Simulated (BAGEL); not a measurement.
# [B2H2F2]− (SMILES [BH2-]B(F)F) at 5 levels

Aim: a comparison of 5 runs (UHF/STO-3G, UHF/3-21G, UHF/6-31G, UHF/6-31G*, UHF/def2-SVP) of [B2H2F2]−. 

The calculation is run with BAGEL 1.2.2.

2 further runs of the same task are left out: 1 that didn't finish, 1 set aside as unsound or not needed.

## (1) The system as given

The species is [B2H2F2]− (6 atoms), meant as a doublet with charge -1. As SMILES, `[BH2-]B(F)F`. The shape is that of a GFN2-xTB optimisation.

Bond lengths: B1–B2 1.572 Å, B2–F3 1.417 Å, B2–F4 1.416 Å, B1–H5 1.209 Å, B1–H6 1.208 Å. Angles: B1–B2–F3 127.4°, B1–B2–F4 127.5°, F3–B2–F4 105.1°, B2–B1–H5 123.6°, B2–B1–H6 123.6°, H5–B1–H6 112.7°.

## (2) A single-point energy at UHF/STO-3G (density fitting with qzvpp-jkfit) (run 1)

The input, input.json:

```json
{ "bagel" : [

{
  "title" : "molecule",
  "basis" : "sto-3g",
  "df_basis" : "qzvpp-jkfit",
  "angstrom" : "true",
  "geometry" : [
    { "atom" : "B", "xyz" : [   -0.328080,    0.752540,   -0.220650 ] },
    { "atom" : "B", "xyz" : [    0.279650,   -0.638840,    0.187100 ] },
    { "atom" : "F", "xyz" : [   -0.051890,   -1.911440,   -0.340810 ] },
    { "atom" : "F", "xyz" : [    1.272820,   -0.892150,    1.164420 ] },
    { "atom" : "H", "xyz" : [   -1.179650,    0.888680,   -1.067510 ] },
    { "atom" : "H", "xyz" : [    0.007150,    1.801210,    0.277450 ] }
  ]
},
{
  "title" : "uhf",
  "charge" : -1,
  "nopen" : 1
},
{
  "title" : "print",
  "file" : "orbitals.molden",
  "orbitals" : "true"
}

]}
```

The run is started by

```
$ BAGEL_NUM_THREADS=1 BAGEL input.json > input.out
```

Log:

```text
* using 1 threads per process

  ===============================================================
  ===============================================================

  *** Geometry ***

  { "atom" : "B", "xyz" : [     -0.619981,      1.422094,     -0.416968 ] },
  { "atom" : "B", "xyz" : [      0.528462,     -1.207233,      0.353568 ] },
  { "atom" : "F", "xyz" : [     -0.098058,     -3.612098,     -0.644038 ] },
  { "atom" : "F", "xyz" : [      2.405281,     -1.685919,      2.200435 ] },
  { "atom" : "H", "xyz" : [     -2.229215,      1.679362,     -2.017302 ] },
  { "atom" : "H", "xyz" : [      0.013512,      3.403794,      0.524305 ] },

  Number of auxiliary basis functions:      340

  Since a DF basis is specified, we compute 2- and 3-index integrals:
    o Being stored without compression. Storage requirement is 0.001 GB

  Number of basis functions:       22
  Number of electrons      :       30

    * METHOD: MOLECULE                             0.05

  *** Open-shell HF ***

  === Nuclear Repulsion ===
    91.2485025974

      * DIIS with orbital gradients will be used.

  === UHF iteration (sto-3g) ===
      0       -245.82104183          0.04385369           0.01
      1       -245.90017226          0.00952681           0.01
      2       -245.90461537          0.00260365           0.01
      3       -245.90504443          0.00082793           0.01
      4       -245.90516358          0.00022528           0.01
      5       -245.90519156          0.00009034           0.01
      6       -245.90519745          0.00004241           0.01
      7       -245.90519837          0.00000796           0.01
      8       -245.90519840          0.00000234           0.01
      9       -245.90519841          0.00000065           0.01
     10       -245.90519841          0.00000021           0.01
     11       -245.90519841          0.00000006           0.01
     12       -245.90519841          0.00000003           0.01
     13       -245.90519841          0.00000001           0.01
     14       -245.90519841          0.00000000           0.01
    * SCF iteration converged.

    * S^2 (UHF) is 0.7550

    * Permanent dipole moment:
           (   -0.628389,     1.437934,    -0.422439) a.u.

    * METHOD: UHF                                  0.14

    * METHOD: PRINT                                0.00

  ===============================================================
```

Wall time 0.46 s (1 thread of Intel Xeon 6975P-C (Granite Rapids), shared host).

## (3) The energy at UHF/3-21G (density fitting with qzvpp-jkfit) (run 2)

The input, input.json:

```json
{ "bagel": [

{
  "title": "molecule",
  "basis": "3-21g",
  "df_basis": "qzvpp-jkfit",
  "angstrom": true,
  "geometry": [
    { "atom": "B", "xyz": [      -0.328080,       0.752540,      -0.220650 ] },
    { "atom": "B", "xyz": [       0.279650,      -0.638840,       0.187100 ] },
    { "atom": "F", "xyz": [      -0.051890,      -1.911440,      -0.340810 ] },
    { "atom": "F", "xyz": [       1.272820,      -0.892150,       1.164420 ] },
    { "atom": "H", "xyz": [      -1.179650,       0.888680,      -1.067510 ] },
    { "atom": "H", "xyz": [       0.007150,       1.801210,       0.277450 ] }
  ]
},

{
  "title": "uhf",
  "charge": -1,
  "nopen": 1
},

{
  "title": "print",
  "file": "orbitals.molden",
  "orbitals": true
}

]}
```

The run is started by

```
$ BAGEL_NUM_THREADS=1 BAGEL input.json > input.out
```

Log:

```text
* using 1 threads per process

  ===============================================================
  ===============================================================

  *** Geometry ***

  { "atom" : "B", "xyz" : [     -0.619981,      1.422094,     -0.416968 ] },
  { "atom" : "B", "xyz" : [      0.528462,     -1.207233,      0.353568 ] },
  { "atom" : "F", "xyz" : [     -0.098058,     -3.612098,     -0.644038 ] },
  { "atom" : "F", "xyz" : [      2.405281,     -1.685919,      2.200435 ] },
  { "atom" : "H", "xyz" : [     -2.229215,      1.679362,     -2.017302 ] },
  { "atom" : "H", "xyz" : [      0.013512,      3.403794,      0.524305 ] },

  Number of auxiliary basis functions:      340

  Since a DF basis is specified, we compute 2- and 3-index integrals:
    o Being stored without compression. Storage requirement is 0.004 GB

  Number of basis functions:       40
  Number of electrons      :       30

    * METHOD: MOLECULE                             0.05

  *** Open-shell HF ***

  === Nuclear Repulsion ===
    91.2485025974

      * DIIS with orbital gradients will be used.

  === UHF iteration (3-21g) ===
      0       -248.02160123          0.06687800           0.01
      1       -248.12770522          0.03713134           0.01
      2       -248.15244447          0.02038763           0.01
      3       -248.16288155          0.00110189           0.01
      4       -248.16302552          0.00014903           0.01
      5       -248.16303845          0.00005364           0.01
      6       -248.16304512          0.00001904           0.01
      7       -248.16304667          0.00001302           0.01
      8       -248.16304741          0.00000377           0.01
      9       -248.16304741          0.00000138           0.01
     10       -248.16304742          0.00000033           0.01
     11       -248.16304742          0.00000016           0.01
     12       -248.16304742          0.00000008           0.01
     13       -248.16304742          0.00000002           0.01
     14       -248.16304742          0.00000001           0.01
    * SCF iteration converged.

    * S^2 (UHF) is 0.7560

    * Permanent dipole moment:
           (   -0.545617,     1.246232,    -0.365861) a.u.

    * METHOD: UHF                                  0.26

    * METHOD: PRINT                                0.00

  ===============================================================
```

It took 0.58 s on 1 thread of Intel Xeon 6975P-C (Granite Rapids), shared host.

Runs 3 to 4 aren't shown in full; the table further down has their settings and results.

## (4) A single-point energy at UHF/def2-SVP (density fitting with qzvpp-jkfit) (run 5)

The input, hf.json:

```json
{ "bagel" : [

{
  "title" : "molecule",
  "basis" : "svp",
  "df_basis" : "qzvpp-jkfit",
  "angstrom" : "false",
  "geometry" : [
    { "atom" : "B", "xyz" : [    -0.61998135,     1.42209450,    -0.41696807 ] },
    { "atom" : "B", "xyz" : [     0.52846191,    -1.20723264,     0.35356776 ] },
    { "atom" : "F", "xyz" : [    -0.09805789,    -3.61209810,    -0.64403756 ] },
    { "atom" : "F", "xyz" : [     2.40528121,    -1.68591916,     2.20043489 ] },
    { "atom" : "H", "xyz" : [    -2.22921542,     1.67936181,    -2.01730154 ] },
    { "atom" : "H", "xyz" : [     0.01351154,     3.40379359,     0.52430451 ] }
  ]
},

{ "title" : "uhf", "charge" : -1, "nopen" : 1 },

{ "title" : "print", "file" : "orbitals.molden", "orbitals" : "true" }

]}
```

The run is started by

```
$ BAGEL_NUM_THREADS=1 BAGEL hf.json > hf.out
```

Log:

```text
* using 1 threads per process

  ===============================================================
  ===============================================================

  *** Geometry ***

  { "atom" : "B", "xyz" : [     -0.619981,      1.422095,     -0.416968 ] },
  { "atom" : "B", "xyz" : [      0.528462,     -1.207233,      0.353568 ] },
  { "atom" : "F", "xyz" : [     -0.098058,     -3.612098,     -0.644038 ] },
  { "atom" : "F", "xyz" : [      2.405281,     -1.685919,      2.200435 ] },
  { "atom" : "H", "xyz" : [     -2.229215,      1.679362,     -2.017302 ] },
  { "atom" : "H", "xyz" : [      0.013512,      3.403794,      0.524305 ] },

  Number of auxiliary basis functions:      340

  Since a DF basis is specified, we compute 2- and 3-index integrals:
    o Being stored without compression. Storage requirement is 0.012 GB

  Number of basis functions:       66
  Number of electrons      :       30

    * METHOD: MOLECULE                             0.07

  *** Open-shell HF ***

  === Nuclear Repulsion ===
    91.2485026729

      * DIIS with orbital gradients will be used.

  === UHF iteration (svp) ===
      0       -249.09227048          0.04510361           0.03
      1       -249.24289085          0.02681877           0.03
      2       -249.27959431          0.01565522           0.03
      3       -249.29905607          0.00098268           0.03
      4       -249.29924668          0.00022650           0.03
      5       -249.29926250          0.00005573           0.03
      6       -249.29926653          0.00001272           0.03
      7       -249.29926701          0.00000588           0.03
      8       -249.29926717          0.00000169           0.03
      9       -249.29926718          0.00000084           0.03
     10       -249.29926718          0.00000024           0.03
     11       -249.29926718          0.00000007           0.03
     12       -249.29926718          0.00000003           0.03
     13       -249.29926718          0.00000001           0.03
     14       -249.29926718          0.00000001           0.03
    * SCF iteration converged.

    * S^2 (UHF) is 0.7564

    * Permanent dipole moment:
           (   -0.533681,     1.218920,    -0.358275) a.u.

    * METHOD: UHF                                  0.47

    * METHOD: PRINT                                0.00

  ===============================================================
```

Wall time 0.82 s (1 thread of Intel Xeon 6975P-C (Granite Rapids), shared host).

## (5) All runs side by side

| run | level | energy (Eh) | ⟨S²⟩ | wall time |
| --- | --- | --- | --- | --- |
| 1 | UHF/STO-3G (density fitting with qzvpp-jkfit) | -245.905198 | 0.755 | 0.46 s |
| 2 | UHF/3-21G (density fitting with qzvpp-jkfit) | -248.163047 | 0.756 | 0.58 s |
| 3 | UHF/6-31G (density fitting with qzvpp-jkfit) | -249.431923 | 0.756 | 0.6 s |
| 4 | UHF/6-31G* (density fitting with qzvpp-jkfit, spherical functions) | -249.483154 | 0.756 | 0.76 s |
| 5 | UHF/def2-SVP (density fitting with qzvpp-jkfit) | -249.299267 | 0.756 | 0.82 s |

## (6) Summary of results

```
           quantity          value
run 5: total energy  -249.29927 Eh
        run 5: ⟨S²⟩          0.756
```

**Reading.** In run 1 the basis is minimal, so the values are rough. All runs together took 3.2 s, the longest 0.82 s.
